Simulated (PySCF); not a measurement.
# CLaO (La(CO)3+): the cost of one run

Program: PySCF 2.14.0. Level of theory: PBE0, La def2-SVP with ECP46, C def2-SVP, O def2-SVP; scalar-relativistic core potentials, no spin–orbit coupling. These are calculated values, not measurements.

1 further run of the same task is left out (for a known fault of the program).

## 1. The starting structure

3 atoms, charge 3, spin multiplicity 1.

Bond lengths: La1–C2 2.466 Å, C2–O3 1.150 Å. Angles: La1–C2–O3 180.0°.

Geometry (Å):

```
La    0.0000    0.0000    0.0000
C     0.0000    0.0000    2.4656
O     0.0000    0.0000    3.6156
```

Formal oxidation states: La +3.

## 2. SCF at the start, singlet

run.py (the lines that set the calculation)

```python
mol = gto.M(atom='''
La     0.00000     0.00000     0.00000
C      0.00000     0.00000     2.46560
O      0.00000     0.00000     3.61560''',
    basis={'La': 'def2-SVP', 'C': 'def2-SVP', 'O': 'def2-SVP'},
    ecp={'La': 'def2-SVP'},
    charge=3, spin=0)
mf = dft.RKS(mol, xc='PBE0')
mf.grids.atom_grid = (50, 194)  # f atoms: unpruned, at least (60, 302)
mf = mf.density_fit()  # fitting sets: La def2-universal-JKFIT, C def2-universal-JKFIT, O def2-universal-JKFIT
mf.conv_tol = 1e-08; mf.max_cycle = 55
mf.kernel(dm0)  # dm0: free metal ions and neutral atoms
```

Command:

```console
$ OMP_NUM_THREADS=2 python run.py
```

Q: Estimate wall time and peak memory on 2 threads of Arm Neoverse V2, shared host.

About 1.3 s, with a peak of 0.31 GiB.
